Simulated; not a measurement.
# NbPdO2: a trial structure relaxed, part 4 of 4

Aim: relax NbPdO2 from this start, MAX phase (211) type (P6_3/mmc, No. 194), and see where it ends.

DFT PBE, scalar-relativistic, plane waves, PAW.

## (5) Changing settings: ecutwfc 44.1 Ry

Input file input.yaml:

```yaml
crystal:
  lattice:
    - [2.9219637721, 0.0, 0.0]
    - [-1.4609818861, 2.5304948556, 0.0]
    - [0.0, 0.0, 14.486393498]
  atoms:
    - { symbol: Nb, position: [0.3333333333, 0.6666666667, 0.75] }
    - { symbol: Nb, position: [0.6666666667, 0.3333333333, 0.25] }
    - { symbol: Pd, position: [0.0, 0.0, 0.5] }
    - { symbol: Pd, position: [0.0, 0.0, 0.0] }
    - { symbol: O, position: [0.3333333333, 0.6666666667, 0.3346342018] }
    - { symbol: O, position: [0.6666666667, 0.3333333333, 0.8346342018] }
    - { symbol: O, position: [0.6666666667, 0.3333333333, 0.6653657982] }
    - { symbol: O, position: [0.3333333333, 0.6666666667, 0.1653657982] }
basis:
  ecutwfc: "44.1 Ry"
kpoints:
  mp_grid: { grid: [12, 12, 4] }
hamiltonian:
  xc: pbe
scf:
  occupations: { method: gaussian, width: 0.1 }
output:
  forces: true
  eigenvalues: true
  stress: true
```

Launch:

```
$ dft run input.yaml --threads 1 --pin off --max-ram 2560MiB --backend cpu --events-out ev --progress --plain --runs-dir out
```

What it wrote:

```text
Warning: RAYON_NUM_THREADS=1 ignored (pool sized by the plan → 1); use --threads N
Engine: dft, aarch64-unknown-linux-gnu
Pseudopotentials: kind: paw
Pseudopotential: Nb, paw, valence charge 13, recommended cutoff 420 eV (normal), Nb.paw
Pseudopotential: Pd, paw, valence charge 18, recommended cutoff 420 eV (normal), Pd.paw
Pseudopotential: O, paw, valence charge 6, recommended cutoff 420 eV (normal), O.paw
Functional definition: PBE
  parameter kappa = 0.804
  parameter beta = 0.06672455060314922
  exchange = pbe_x(kappa = kappa, mu = beta*pi^2/3)
  correlation = pbe_c(beta = beta)
Crystal: 8 atoms, lattice volume = 107.113 Å³
Basis set: ecut = 600.0110667240353 eV, 3579 PW (Γ), exchange–correlation on 48×48×240 points (8 copies of the dense FFT grid, shifted against one another)
Bands: 52, of which v1, the nominal top of the filled ones, is band 43 counted from 1 (42 counted from 0)
Symmetry: 24 space group operations
Space group: P63/mmc (ITA 194), of the structure as read, at distance tolerance 4.7e-5 Å
k-points: 57 of 576
Non-local potential: Nb, projectors of the file, l = 0: 3, l = 1: 2, l = 2: 2, l = 3: 1
Non-local potential: Pd, projectors of the file, l = 0: 2, l = 1: 2, l = 2: 2, l = 3: 1
Non-local potential: O, projectors of the file, l = 0: 2, l = 1: 2, l = 2: 1
PAW form: soft (Blöchl's): semilocal exchange-correlation on the pseudo side does not see the compensation charge
PAW one-centre angular grid: Nb, 590 points (default); XC on 64 Gauss nodes
PAW one-centre angular grid: Pd, 590 points (default); XC on 64 Gauss nodes
PAW one-centre angular grid: O, 110 points (default); XC on 64 Gauss nodes
Initial density: superposition of atomic densities (neutral atoms: chi_scale 0, normalization atom), corrected by the library's trained network
Initial wavefunctions: pseudopotential atomic-orbital guess
Functional: x = pbe(κ = 0.804, μ = 0.2195149727645171), c = pbe(β = 0.06672455060314922)
SCF iter   1: F=—  HF=-25321.411756 eV  |F-HF|=—  |Δ(HF+E_count)|=         —  Δρ=3.75e-2  dr2=6.47e0  ethr=1.77e-3  ⟨swp⟩=6.0  Hψ=10312  notcnv=0  defer=22
preconditioner: auto → Kerker (q_TF=auto, 2.630 Å⁻¹)  [metal: Δε(μ)=0.005 eV  Ē_g=8.425 eV  σ=0.100 eV  W_gap=0.03  n_scr=42 (ndim 8)  ℏωp=26.4 eV  f_vac=0.002  D(μ)=11.38/eV (n_scr^D=140)]
SCF iter   2: F=—  HF=-25321.135758 eV  |F-HF|=—  |Δ(HF+E_count)|=   2.76e-1  Δρ=1.35e-2  dr2=1.40e0  ethr=1.77e-3  ⟨swp⟩=1.7  Hψ=3498  notcnv=0  defer=36
SCF iter   3: F=—  HF=-25321.073523 eV  |F-HF|=—  |Δ(HF+E_count)|=   6.22e-2  Δρ=6.03e-3  dr2=3.96e-2  ethr=1.62e-3  ⟨swp⟩=1.4  Hψ=2859  notcnv=0  defer=53
SCF iter   4: F=—  HF=-25321.070503 eV  |F-HF|=—  |Δ(HF+E_count)|=   3.02e-3  Δρ=2.51e-3  dr2=4.45e-2  ethr=4.60e-5  ⟨swp⟩=1.4  Hψ=3410  notcnv=0  defer=136
SCF iter   5: F=—  HF=-25321.068581 eV  |F-HF|=—  |Δ(HF+E_count)|=   1.92e-3  Δρ=5.36e-4  dr2=3.12e-4  ethr=4.60e-5  ⟨swp⟩=1.0  Hψ=2840  notcnv=0  defer=136
SCF iter   6: F=—  HF=-25321.068554 eV  |F-HF|=—  |Δ(HF+E_count)|=   2.67e-5  Δρ=2.18e-4  dr2=2.09e-4  ethr=3.63e-7  ⟨swp⟩=2.0  Hψ=4083  notcnv=0  defer=145
SCF iter   7: F=—  HF=-25321.068557 eV  |F-HF|=—  |Δ(HF+E_count)|=   2.43e-6  Δρ=6.19e-5  dr2=6.12e-6  ethr=2.43e-7  ⟨swp⟩=1.0  Hψ=2805  notcnv=0  defer=145
SCF iter   8: F=—  HF=-25321.068650 eV  |F-HF|=—  |Δ(HF+E_count)|=   9.28e-5  Δρ=2.14e-5  dr2=8.01e-7  ethr=7.11e-9  ⟨swp⟩=2.3  Hψ=3702  notcnv=0  defer=151
SCF iter   9: F=—  HF=-25321.068650 eV  |F-HF|=—  |Δ(HF+E_count)|=   1.92e-7  Δρ=7.67e-6  dr2=1.88e-7  ethr=9.31e-10  ⟨swp⟩=2.5  Hψ=4090  notcnv=0  defer=151
SCF iter  10: F=-25321.068650 eV  HF=-25321.068650 eV  |F-HF|=1.19e-8  |Δ(HF+E_count)|=   4.38e-9  Δρ=2.20e-6  dr2=1.51e-8  ethr=1.16e-10  ⟨swp⟩=8.7  Hψ=9553  notcnv=0
SCF 1 converged in 10 iterations: F = -25321.068650 eV  dr2 = 1.51e-8
SCF converged after 10 iterations
Free energy (F): -25321.068650 eV
Harris-Foulkes:  -25321.068650 eV  (|F-HF|=1.19e-8)
Internal energy: -25321.024298 eV  (E = F + TS)
E sigma→0 (E₀):  -25321.046474 eV
Entropy (-TS):   -0.044352 eV (-5.544 meV/atom)
Fermi energy:    12.763706 eV
--- Per-component energies (eV) ---
  E_band       = -699.114554
  E_kinetic    = 2518.682917
  E_local      = -7461.110213  (includes V_loc(G=0)·N_el)
  E_nonlocal   = 866.774730
  E_hartree    = 2807.758179
  E_xc         = -979.952464
  E_vxc        = -1220.673153  (∫ρ·V_xc dr)
  E_paw        = -14280.481230  (= ΣΔE_a)
  E_vpaw       = -1018.310705  (= ΣTr[D̂ρ^β])
  E_aug_tail   = 0.002490  (compensation charges beyond the density's cutoff)
  E_ewald      = -8792.698708
  E_smearing   = -0.044352  (= −TS)
  E_closure    = 0.000000  (closes the sum)
  Σ components = -25321.068650   (vs F -25321.068650, Δ=0.00e0)
--- Forces (eV/Å), atoms counted from 1 ---
  atom   1  Nb    -0.00000000    -0.00000000     0.00000000
  atom   2  Nb     0.00000000     0.00000000    -0.00000000
  atom   3  Pd    -0.00000000    -0.00000000     0.00000000
  atom   4  Pd     0.00000000    -0.00000000    -0.00000000
  atom   5  O      0.00000000     0.00000000     0.00042898
  atom   6  O     -0.00000000    -0.00000000     0.00042898
  atom   7  O     -0.00000000    -0.00000000    -0.00042898
  atom   8  O      0.00000000     0.00000000    -0.00042898
  max |Σ_I F_I| component: 3.70e-17 eV/Å
--- Stress (GPa, compression-positive) ---
       -0.006158       0.000000       0.000000
        0.000000      -0.006158       0.000000
        0.000000       0.000000      -0.007904
  P = ⅓ Tr σ = -0.0067 GPa (-0.067 kbar)
--- Band table (eV; the first three rows and the last of 57) ---
  k-point 0: bands = ["-70.1918", "-70.1918", "-42.5800", "-42.5800", "-35.9747", "-35.9747", "-35.9747", "-35.9747", "-35.7398", "-35.7398", "-18.9282", "-18.9282", "-18.0729", "-18.0729", "-18.0729", "-18.0729", "-6.6974", "-6.6894", "-5.0847", "-5.0722", "5.7396", "5.9895", "8.0805", "8.0805", "8.0867", "8.0867", "8.2711", "9.1548", "9.1548", "9.1683", "9.1683", "9.3781", "9.5341", "10.0594", "11.2207", "11.2207", "11.2313", "11.2313", "12.2786", "12.6171", "12.6171", "12.6183", "12.6183", "13.6850", "13.8497", "14.6860", "15.8743", "15.8743", "15.8894", "15.8894", "16.6362", "16.7174"]
  k-point 1: bands = ["-70.1918", "-70.1918", "-42.5800", "-42.5800", "-35.9747", "-35.9747", "-35.9747", "-35.9747", "-35.7398", "-35.7398", "-18.9282", "-18.9282", "-18.0729", "-18.0729", "-18.0729", "-18.0729", "-6.6963", "-6.6906", "-5.0829", "-5.0740", "5.7714", "5.9469", "8.0814", "8.0814", "8.0858", "8.0858", "8.3845", "9.0644", "9.1568", "9.1568", "9.1663", "9.1663", "9.7629", "10.0328", "11.2222", "11.2222", "11.2297", "11.2297", "12.4155", "12.6173", "12.6173", "12.6181", "12.6181", "13.2617", "14.1955", "14.6380", "15.8765", "15.8765", "15.8872", "15.8872", "16.7201", "16.7201"]
  k-point 2: bands = ["-70.1918", "-70.1918", "-42.5800", "-42.5800", "-35.9747", "-35.9747", "-35.9747", "-35.9747", "-35.7398", "-35.7398", "-18.9282", "-18.9282", "-18.0729", "-18.0729", "-18.0729", "-18.0729", "-6.6934", "-6.6934", "-5.0784", "-5.0784", "5.8539", "5.8539", "8.0836", "8.0836", "8.0836", "8.0836", "8.6804", "8.6804", "9.1615", "9.1615", "9.1615", "9.1615", "9.9428", "9.9428", "11.2260", "11.2260", "11.2260", "11.2260", "12.6177", "12.6177", "12.6177", "12.6177", "12.7790", "12.7790", "14.4820", "14.4820", "15.8818", "15.8818", "15.8818", "15.8818", "16.7264", "16.7264"]
  k-point 56: bands = ["-70.1738", "-70.1738", "-42.3689", "-42.3689", "-36.0899", "-36.0899", "-36.0899", "-36.0899", "-35.7173", "-35.7173", "-19.1990", "-19.1990", "-18.8868", "-18.8868", "-18.4932", "-18.4932", "-5.7418", "-5.7418", "-5.2959", "-5.2959", "6.0536", "6.0536", "7.6630", "7.6630", "7.7116", "7.7116", "8.2529", "8.2529", "9.2006", "9.2006", "9.2550", "9.2550", "11.2765", "11.2765", "11.2780", "11.2780", "11.6805", "11.6805", "11.8077", "11.8077", "12.3182", "12.3182", "12.7370", "12.7370", "15.2883", "15.2883", "17.8757", "17.8757", "18.2276", "18.2276", "18.4556", "18.4556"]
```

Wall time 29 s (1 thread of Arm Neoverse V1, shared host); peak memory 0.6 GiB.

```csv
run,ending,energy change,pressure (GPa),gap (eV),force (eV/Å),cycles,time
step 4,converged,0,0.0,0.00,0.00,-,1.8 min
variant,converged,-3.8 meV/atom,0.0,0.00,0.00,10,29 s
```

Changing the cutoff moves the energy by -3.8 meV/atom. More plane waves (600.011 against 420 eV) lower the energy, so the reference carries at least that much basis error.

## (6) Results

The summary covers parts 1 to 4. Changes of volume or cell count from the first structure of part 1.

Formation energies count from the elements, computed with the same settings in runs not shown here.

```
                          quantity                                                                        value
                              cell  a = 2.922 Å, b = 2.922 Å, c = 14.486 Å, α = 90.00°, β = 90.00°, γ = 120.00°
                       space group                                                           P6_3/mmc (No. 194)
                            volume                                                                13.39 Å³/atom
                   gap on the mesh                                                                 none (metal)
formation energy from the elements                                                               -1.359 eV/atom
```

In words: The space group stayed P6_3/mmc, and from the first guess the volume went from 10.60 to 13.39 Å³/atom. With -1.36 eV/atom it lies under the elements, which doesn't yet make it stable against other compounds of them. The final runs have no spin polarisation, so a magnetic state may lie lower.
